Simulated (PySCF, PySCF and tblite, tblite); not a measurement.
# C6H13S+: a path driven as pyramidal inversion, and NMR exchange, part 2 of 2

PySCF and tblite. Atoms count from 0. The steps go on from the part before.

## (9) Kinetics and line shapes

The job: settings as JSON, then the geometry in Å.

```
{"job": {"smiles": "C[S+]1CCCCC1", "charge": 1, "mult": 1, "motion": "inversion", "what": "onium", "atoms": [1], "drives": [{"terms": [["t", [6, 0, 2, 1], 0.3333333333333333], ["t", [0, 2, 6, 1], 0.3333333333333333], ["t", [2, 6, 0, 1], 0.3333333333333333]], "neg": true, "n": 8}], "study": "path", "level": {"kind": "nmr", "xc": "PBE0", "basis": "pcSseg-1"}, "fields": [80, 100, 500], "first": 0, "seed": 46, "kind": "path"}, "charge": 1, "multiplicity": 1}
C      2.170226    -0.410893     0.448554
S      1.246080    -0.066390    -1.068283
C     -0.114184    -1.286230    -0.991632
C     -1.016927    -1.153116     0.220825
C     -1.655329     0.229831     0.319818
C     -0.612629     1.323196     0.537169
C      0.333818     1.459891    -0.641087
H      1.526048    -0.416997     1.320186
H      2.650973    -1.377760     0.328929
H      2.933939     0.355062     0.550110
H     -0.675395    -1.127536    -1.913196
H      0.359744    -2.266162    -1.039414
H     -1.800794    -1.905873     0.120060
H     -0.473305    -1.383839     1.138418
H     -2.355158     0.237377     1.154550
H     -2.224607     0.438578    -0.587671
H     -0.061074     1.139527     1.460656
H     -1.116700     2.283985     0.655729
H      1.091967     2.222720    -0.466555
H     -0.211840     1.715306    -1.550201
```

The program printed:

```text
stationary points (kcal/mol above the start)
  n  kind          group   xTB      DFT    lowest mode
  0  minimum      Cs       0.00     0.00     107.1
  1  saddle       C1      40.08    29.00    -547.9
  2  minimum      Cs       0.13     0.66     121.9

GFN2-xTB energies: T/K, barrier G, reaction G (kcal/mol), k forward, k back (1/s)
 150.00    37.79     0.03   5.39e-43   5.96e-43
 200.00    37.72     0.02   5.09e-29   5.32e-29
 250.00    37.65     0.00   1.26e-20   1.27e-20
 298.15    37.61    -0.01   3.37e-15   3.29e-15
 350.00    37.57    -0.03   5.06e-11   4.82e-11
 400.00    37.55    -0.06    5.1e-08   4.76e-08
 500.00    37.53    -0.10   0.000821   0.000743

PBE0/pcSseg-1 + D3(BJ) energies: T/K, barrier G, reaction G (kcal/mol), k forward, k back (1/s)
 150.00    26.72     0.56   7.27e-27   4.77e-26
 200.00    26.65     0.55   6.37e-17   2.53e-16
 250.00    26.58     0.53   6.01e-11   1.76e-10
 298.15    26.54     0.52   4.39e-07   1.05e-06
 350.00    26.50     0.50   0.000414   0.000845
 400.00    26.48     0.48     0.0571      0.104
 500.00    26.46     0.43       56.7       87.5
```

Barriers by level (kcal/mol; entropies in cal/(mol K)). Zero-point and thermal terms come from xTB in every row. ΔG‡ leaves symmetry out; the rate counts equivalent paths (a factor of 2); effective ΔG‡, where given, is the barrier that would give that rate by Eyring's equation alone:

| level | ΔE‡ | with zero-point | ΔH‡ | ΔS‡ | ΔG‡ (298 K) | ΔE of reaction | k at 298 K (1/s) | effective ΔG‡ |
| --- | --- | --- | --- | --- | --- | --- | --- | --- |
| GFN2-xTB | 40.07 | 38.04 | 38.16 | 1.9 | 37.61 | 0.13 | 3.4e-15 | 37.20 |
| PBE0/pcSseg-1 + D3(BJ) | 29.00 | 26.97 | 27.09 | 1.9 | 26.54 | 0.66 | 4.4e-07 | 26.13 |

Sites that the driver pairs across this motion, and where their lines would merge (no couplings; faster rotations, inversion at nitrogen or exchange between molecules can average them sooner):

| nucleus | sites: shielding (ppm) | proton frequency (MHz) | spread (Hz) | coalescence (K) | lines at 298 K |
| --- | --- | --- | --- | --- | --- |
| ¹³C | C0: 166.2; C0 (end): 154.0 | 500 | 1528 | 576 | – |
| ¹³C | C2, C6: 144.5; C2, C6 (end): 135.3 | 500 | 1154 | 569 | – |
| ¹³C | C3, C5: 166.9; C3, C5 (end): 160.4 | 500 | 820 | 561 | – |
| ¹H | H10, H19: 28.43; H10, H19 (end): 29.08 | 500 | 326 | 540 | – |
| ¹H | H11, H18: 28.56; H11, H18 (end): 27.96 | 500 | 297 | 538 | – |
| ¹³C | C4: 162.0; C4 (end): 159.7 | 500 | 286 | 537 | – |
| ¹H | H12, H17: 29.31; H12, H17 (end): 29.10 | 500 | 105 | 517 | – |
| ¹H | H13, H16: 29.79; H13, H16 (end): 29.91 | 500 | 60 | 506 | – |

Rows that set an atom against itself at the end compare its shielding in the two forms.

## (10) Shieldings, start: PBE0/6-31++G**

The job: settings as JSON, then the geometry in Å.

```
{"job": {"kind": "nmr", "xc": "PBE0", "basis": "6-31++G**", "pop": false}, "charge": 1, "multiplicity": 1}
C      2.170226    -0.410893     0.448554
S      1.246080    -0.066390    -1.068283
C     -0.114184    -1.286230    -0.991632
C     -1.016927    -1.153116     0.220825
C     -1.655329     0.229831     0.319818
C     -0.612629     1.323196     0.537169
C      0.333818     1.459891    -0.641087
H      1.526048    -0.416997     1.320186
H      2.650973    -1.377760     0.328929
H      2.933939     0.355062     0.550110
H     -0.675395    -1.127536    -1.913196
H      0.359744    -2.266162    -1.039414
H     -1.800794    -1.905873     0.120060
H     -0.473305    -1.383839     1.138418
H     -2.355158     0.237377     1.154550
H     -2.224607     0.438578    -0.587671
H     -0.061074     1.139527     1.460656
H     -1.116700     2.283985     0.655729
H      1.091967     2.222720    -0.466555
H     -0.211840     1.715306    -1.550201
```

The program printed:

```text
coarse grid: 16200 points
cycle   1  E = -634.0137477931  dE =  9.944e-01  |g| = 3.954e-01  |ddm| = 4.889e+00
cycle   2  E = -634.0045152849  dE =  9.233e-03  |g| = 4.329e-01  |ddm| = 1.928e+00
cycle   3  E = -634.0565882394  dE = -5.207e-02  |g| = 4.061e-02  |ddm| = 1.415e+00
cycle   4  E = -634.0569694076  dE = -3.812e-04  |g| = 1.681e-02  |ddm| = 3.241e-01
cycle   5  E = -634.0570357820  dE = -6.637e-05  |g| = 4.515e-03  |ddm| = 8.669e-02
cycle   6  E = -634.0570410922  dE = -5.310e-06  |g| = 8.227e-04  |ddm| = 1.216e-02
final grid: 148832 points
cycle   7  E = -633.9866680388  dE = -6.188e-05  |g| = 1.124e-02  |ddm| = 1.916e-01
cycle   8  E = -633.9866517539  dE =  1.628e-05  |g| = 1.378e-02  |ddm| = 7.221e-02
cycle   9  E = -633.9867015580  dE = -4.980e-05  |g| = 7.599e-04  |ddm| = 4.741e-02
cycle  10  E = -633.9867017073  dE = -1.494e-07  |g| = 1.854e-04  |ddm| = 5.508e-03
cycle  11  E = -633.9867017146  dE = -7.331e-09  |g| = 8.309e-05  |ddm| = 6.501e-04
cycle  12  E = -633.9867017165  dE = -1.860e-09  |g| = 1.308e-05  |ddm| = 3.038e-04
cycle  13  E = -633.9867017165  dE = -4.252e-11  |g| = 2.954e-06  |ddm| = 4.939e-05
converged SCF energy = -633.9867017165

GIAO shielding tensors (ppm)
atom      isotropic    diamagn.    paramagn.     s11        s22        s33       span
  0 C      178.720     252.937     -74.218    156.160    177.536    202.463     46.303
  1 S      499.655    1042.039    -542.384    400.669    517.818    580.478    179.809
  2 C      157.975     256.218     -98.243    143.454    155.908    174.563     31.109
  3 C      178.640     247.751     -69.111    169.725    179.194    187.001     17.277
  4 C      173.855     249.184     -75.329    168.210    170.617    182.738     14.528
  5 C      178.647     247.757     -69.110    169.731    179.206    187.005     17.274
  6 C      157.973     256.232     -98.259    143.456    155.909    174.553     31.097
  7 H       28.321      30.390      -2.069     22.935     28.858     33.169     10.234
  8 H       29.355      29.305       0.049     24.257     25.936     37.871     13.614
  9 H       29.354      29.303       0.051     24.256     25.935     37.871     13.615
 10 H       28.458      31.803      -3.345     23.528     26.647     35.199     11.671
 11 H       28.636      31.464      -2.828     23.218     26.812     35.878     12.660
 12 H       29.437      29.087       0.350     23.870     26.921     37.522     13.652
 13 H       29.745      30.997      -1.252     25.926     28.685     34.624      8.698
 14 H       29.544      29.638      -0.094     24.370     27.125     37.135     12.765
 15 H       30.188      31.235      -1.047     26.358     27.861     36.346      9.988
 16 H       29.744      30.996      -1.252     25.925     28.687     34.621      8.696
 17 H       29.437      29.087       0.350     23.869     26.920     37.522     13.653
 18 H       28.635      31.465      -2.829     23.217     26.811     35.878     12.661
 19 H       28.458      31.804      -3.346     23.530     26.645     35.198     11.668
```

Wall time 31 s (1 thread of Intel Xeon Platinum 8488C, shared host); peak memory 0.91 GiB.

In short: HOMO -13.23 eV, LUMO -4.39 eV.

## (11) Single-point energy, saddle of leg 1: PBE0/6-31++G**

The job: settings as JSON, then the geometry in Å.

```
{"job": {"kind": "sp", "xc": "PBE0", "basis": "6-31++G**", "pop": false}, "charge": 1, "multiplicity": 1}
C      2.899432    -0.489441     0.056950
S      1.113569    -0.157881    -0.247680
C     -0.176938    -1.454440    -0.540234
C     -1.394733    -1.093471     0.285929
C     -1.918651     0.315764    -0.003653
C     -0.984788     1.410430     0.519940
C      0.307426     1.513160    -0.263329
H      2.965683    -1.258004     0.820546
H      3.365109    -0.796924    -0.874297
H      3.311821     0.448795     0.414341
H     -0.379876    -1.444831    -1.610385
H      0.272870    -2.399598    -0.245387
H     -2.167793    -1.826920     0.045211
H     -1.167058    -1.188285     1.348972
H     -2.886017     0.428568     0.484640
H     -2.074133     0.441491    -1.076619
H     -0.769777     1.234940     1.575321
H     -1.479130     2.381442     0.438763
H      1.023085     2.198855     0.183801
H      0.143786     1.759088    -1.311718
```

The program printed:

```text
coarse grid: 16200 points
cycle   1  E = -633.9826461416  dE =  9.274e-01  |g| = 3.248e-01  |ddm| = 4.359e+00
cycle   2  E = -633.9796562324  dE =  2.990e-03  |g| = 3.411e-01  |ddm| = 1.555e+00
cycle   3  E = -634.0121497441  dE = -3.249e-02  |g| = 3.415e-02  |ddm| = 7.399e-01
cycle   4  E = -634.0123876138  dE = -2.379e-04  |g| = 1.640e-02  |ddm| = 1.167e-01
cycle   5  E = -634.0124526393  dE = -6.503e-05  |g| = 4.346e-03  |ddm| = 5.009e-02
cycle   6  E = -634.0124577932  dE = -5.154e-06  |g| = 4.877e-04  |ddm| = 8.504e-03
final grid: 148832 points
cycle   7  E = -633.9414557323  dE = -4.035e-05  |g| = 1.053e-02  |ddm| = 9.997e-02
cycle   8  E = -633.9414470988  dE =  8.634e-06  |g| = 1.208e-02  |ddm| = 3.277e-02
cycle   9  E = -633.9414853747  dE = -3.828e-05  |g| = 7.708e-04  |ddm| = 1.979e-02
cycle  10  E = -633.9414855264  dE = -1.517e-07  |g| = 2.093e-04  |ddm| = 2.284e-03
cycle  11  E = -633.9414855377  dE = -1.131e-08  |g| = 5.558e-05  |ddm| = 3.828e-04
cycle  12  E = -633.9414855385  dE = -8.167e-10  |g| = 1.603e-05  |ddm| = 1.670e-04
converged SCF energy = -633.9414855385
```

Run time: 15 s. Hardware: 1 thread of Intel Xeon Platinum 8488C, shared host; peak memory 0.69 GiB.

This run: HOMO -11.90 eV, LUMO -5.66 eV.

## (12) Shieldings, end: PBE0/6-31++G**

The job: settings as JSON, then the geometry in Å.

```
{"job": {"kind": "nmr", "xc": "PBE0", "basis": "6-31++G**", "pop": false}, "charge": 1, "multiplicity": 1}
C      2.630433    -0.441613    -0.250785
S      1.116117    -0.350538     0.736092
C     -0.021564    -1.363144    -0.274777
C     -1.455755    -1.065130     0.135679
C     -1.847843     0.379163    -0.168423
C     -0.999549     1.379167     0.614260
C      0.473037     1.288099     0.243187
H      3.347420     0.263641     0.160594
H      3.033005    -1.447144    -0.163055
H      2.428872    -0.207816    -1.291681
H      0.148484    -1.126707    -1.324705
H      0.234651    -2.404787    -0.086322
H     -2.112196    -1.742665    -0.412236
H     -1.586436    -1.270565     1.199811
H     -2.895128     0.523328     0.093646
H     -1.749521     0.570686    -1.239017
H     -1.121886     1.213186     1.686259
H     -1.341064     2.392549     0.398282
H      1.062223     2.030115     0.780315
H      0.620544     1.407617    -0.829734
```

The program printed:

```text
coarse grid: 16200 points
cycle   1  E = -634.0152295688  dE =  9.899e-01  |g| = 3.939e-01  |ddm| = 4.923e+00
cycle   2  E = -634.0082858188  dE =  6.944e-03  |g| = 4.241e-01  |ddm| = 2.199e+00
cycle   3  E = -634.0581809468  dE = -4.990e-02  |g| = 3.871e-02  |ddm| = 1.294e+00
cycle   4  E = -634.0584986187  dE = -3.177e-04  |g| = 1.911e-02  |ddm| = 2.444e-01
cycle   5  E = -634.0585884958  dE = -8.988e-05  |g| = 4.945e-03  |ddm| = 6.844e-02
cycle   6  E = -634.0585949001  dE = -6.404e-06  |g| = 8.070e-04  |ddm| = 1.554e-02
final grid: 148832 points
cycle   7  E = -633.9871660348  dE = -5.054e-05  |g| = 1.097e-02  |ddm| = 2.154e-01
cycle   8  E = -633.9871530870  dE =  1.295e-05  |g| = 1.308e-02  |ddm| = 5.685e-02
cycle   9  E = -633.9871979387  dE = -4.485e-05  |g| = 8.115e-04  |ddm| = 3.305e-02
cycle  10  E = -633.9871981100  dE = -1.713e-07  |g| = 2.142e-04  |ddm| = 4.330e-03
cycle  11  E = -633.9871981210  dE = -1.107e-08  |g| = 7.261e-05  |ddm| = 5.439e-04
cycle  12  E = -633.9871981224  dE = -1.360e-09  |g| = 1.609e-05  |ddm| = 2.402e-04
cycle  13  E = -633.9871981225  dE = -6.548e-11  |g| = 3.841e-06  |ddm| = 8.450e-05
converged SCF energy = -633.9871981225

GIAO shielding tensors (ppm)
atom      isotropic    diamagn.    paramagn.     s11        s22        s33       span
  0 C      167.392     255.797     -88.405    145.489    154.235    202.454     56.964
  1 S      491.609    1050.066    -558.457    427.671    514.750    532.406    104.735
  2 C      149.326     260.452    -111.126    122.423    150.758    174.795     52.372
  3 C      172.621     250.071     -77.451    169.628    171.869    176.365      6.737
  4 C      171.774     252.341     -80.567    166.669    169.732    178.920     12.251
  5 C      172.618     250.079     -77.462    169.634    171.851    176.368      6.734
  6 C      149.404     260.454    -111.050    122.701    150.736    174.775     52.074
  7 H       28.942      29.137      -0.194     24.037     25.741     37.049     13.012
  8 H       28.935      29.128      -0.193     24.030     25.727     37.050     13.020
  9 H       29.508      31.468      -1.960     24.835     27.899     35.791     10.956
 10 H       29.047      33.508      -4.461     24.532     28.620     33.989      9.457
 11 H       28.036      32.125      -4.089     22.847     26.858     34.403     11.556
 12 H       29.203      29.230      -0.027     23.515     26.955     37.139     13.623
 13 H       29.898      31.145      -1.246     25.794     27.962     35.940     10.146
 14 H       29.471      29.713      -0.242     24.240     27.051     37.122     12.882
 15 H       30.240      31.443      -1.202     26.715     27.774     36.232      9.517
 16 H       29.899      31.142      -1.243     25.797     27.964     35.936     10.139
 17 H       29.201      29.226      -0.025     23.513     26.953     37.137     13.624
 18 H       28.042      32.119      -4.078     22.850     26.855     34.420     11.569
 19 H       29.042      33.500      -4.458     24.527     28.609     33.990      9.462
```

Run time: 31 s. Hardware: 1 thread of Intel Xeon Platinum 8488C, shared host; peak memory 0.91 GiB.

Key values: HOMO -13.42 eV, LUMO -4.57 eV.

## (13) Second level: PBE0/6-31++G** + D3(BJ)

The job, as its differences from that of step 9:

```diff
@@ -1,2 +1,2 @@
-{"job": {"smiles": "C[S+]1CCCCC1", "charge": 1, "mult": 1, "motion": "inversion", "what": "onium", "atoms": [1], "drives": [{"terms": [["t", [6, 0, 2, 1], 0.3333333333333333], ["t", [0, 2, 6, 1], 0.3333333333333333], ["t", [2, 6, 0, 1], 0.3333333333333333]], "neg": true, "n": 8}], "study": "path", "level": {"kind": "nmr", "xc": "PBE0", "basis": "pcSseg-1"}, "fields": [80, 100, 500], "first": 0, "seed": 46, "kind": "path"}, "charge": 1, "multiplicity": 1}
+{"job": {"smiles": "C[S+]1CCCCC1", "charge": 1, "mult": 1, "motion": "inversion", "what": "onium", "atoms": [1], "drives": [{"terms": [["t", [6, 0, 2, 1], 0.3333333333333333], ["t", [0, 2, 6, 1], 0.3333333333333333], ["t", [2, 6, 0, 1], 0.3333333333333333]], "neg": true, "n": 8}], "study": "path", "level": {"kind": "nmr", "xc": "PBE0", "basis": "6-31++G**", "wide": true}, "fields": [80, 100, 500], "first": 0, "seed": 46, "kind": "pathvar"}, "charge": 1, "multiplicity": 1}
 C      2.170226    -0.410893     0.448554
```

The program printed:

```text
stationary points (kcal/mol above the start)
  n  kind          group   xTB      DFT    lowest mode
  0  minimum      Cs       0.00     0.00     107.1
  1  saddle       C1      40.08    29.30    -547.9
  2  minimum      Cs       0.13     0.09     121.9

GFN2-xTB energies: T/K, barrier G, reaction G (kcal/mol), k forward, k back (1/s)
 150.00    37.79     0.03   5.39e-43   5.96e-43
 200.00    37.72     0.02   5.09e-29   5.32e-29
 250.00    37.65     0.00   1.26e-20   1.27e-20
 298.15    37.61    -0.01   3.37e-15   3.29e-15
 350.00    37.57    -0.03   5.06e-11   4.82e-11
 400.00    37.55    -0.06    5.1e-08   4.76e-08
 500.00    37.53    -0.10   0.000821   0.000743

PBE0/pcSseg-1 + D3(BJ) energies: T/K, barrier G, reaction G (kcal/mol), k forward, k back (1/s)
 150.00    26.72     0.56   7.27e-27   4.77e-26
 200.00    26.65     0.55   6.37e-17   2.53e-16
 250.00    26.58     0.53   6.01e-11   1.76e-10
 298.15    26.54     0.52   4.39e-07   1.05e-06
 350.00    26.50     0.50   0.000414   0.000845
 400.00    26.48     0.48     0.0571      0.104
 500.00    26.46     0.43       56.7       87.5

PBE0/6-31++G** + D3(BJ) energies: T/K, barrier G, reaction G (kcal/mol), k forward, k back (1/s)
 150.00    27.02    -0.01   2.68e-27   2.61e-27
 200.00    26.94    -0.02   3.02e-17   2.87e-17
 250.00    26.88    -0.04   3.31e-11   3.08e-11
 298.15    26.83    -0.05   2.66e-07   2.43e-07
 350.00    26.80    -0.07    0.00027   0.000243
 400.00    26.77    -0.09     0.0393     0.0349
 500.00    26.76    -0.14         42       36.6
```

Barriers by level (kcal/mol; entropies in cal/(mol K)). Zero-point and thermal terms come from xTB in every row. ΔG‡ leaves symmetry out; the rate counts equivalent paths (a factor of 2); effective ΔG‡, where given, is the barrier that would give that rate by Eyring's equation alone:

| level | ΔE‡ | with zero-point | ΔH‡ | ΔS‡ | ΔG‡ (298 K) | ΔE of reaction | k at 298 K (1/s) | effective ΔG‡ |
| --- | --- | --- | --- | --- | --- | --- | --- | --- |
| GFN2-xTB | 40.07 | 38.04 | 38.16 | 1.9 | 37.61 | 0.13 | 3.4e-15 | 37.20 |
| PBE0/pcSseg-1 + D3(BJ) | 29.00 | 26.97 | 27.09 | 1.9 | 26.54 | 0.66 | 4.4e-07 | 26.13 |
| PBE0/6-31++G** + D3(BJ) | 29.30 | 27.26 | 27.39 | 1.9 | 26.83 | 0.09 | 2.7e-07 | 26.42 |

## (14) Summary of results

The summary covers parts 1 to 2.

| quantity | value |
| --- | --- |
| barrier (PBE0/pcSseg-1 + D3(BJ)) | ΔE‡ 29.0, ΔG‡(298 K) 26.5 kcal/mol |
| barrier (GFN2-xTB) | ΔE‡ 40.1 kcal/mol |
| rate at 298 K | 4.4e-07 s⁻¹ |
| end of the path | 0.7 kcal/mol from the start |
| stages that failed or stayed incomplete | 1 |

The barrier is 29.0 kcal/mol at the DFT level (xTB: 40.1); with thermal terms and the count of paths the DFT value gives a rate of 4.4e-07 s⁻¹ at 298 K. An error of 1.4 kcal/mol changes that rate tenfold. PBE0/6-31++G** + D3(BJ) moves the barrier from 29.0 to 29.3 kcal/mol.
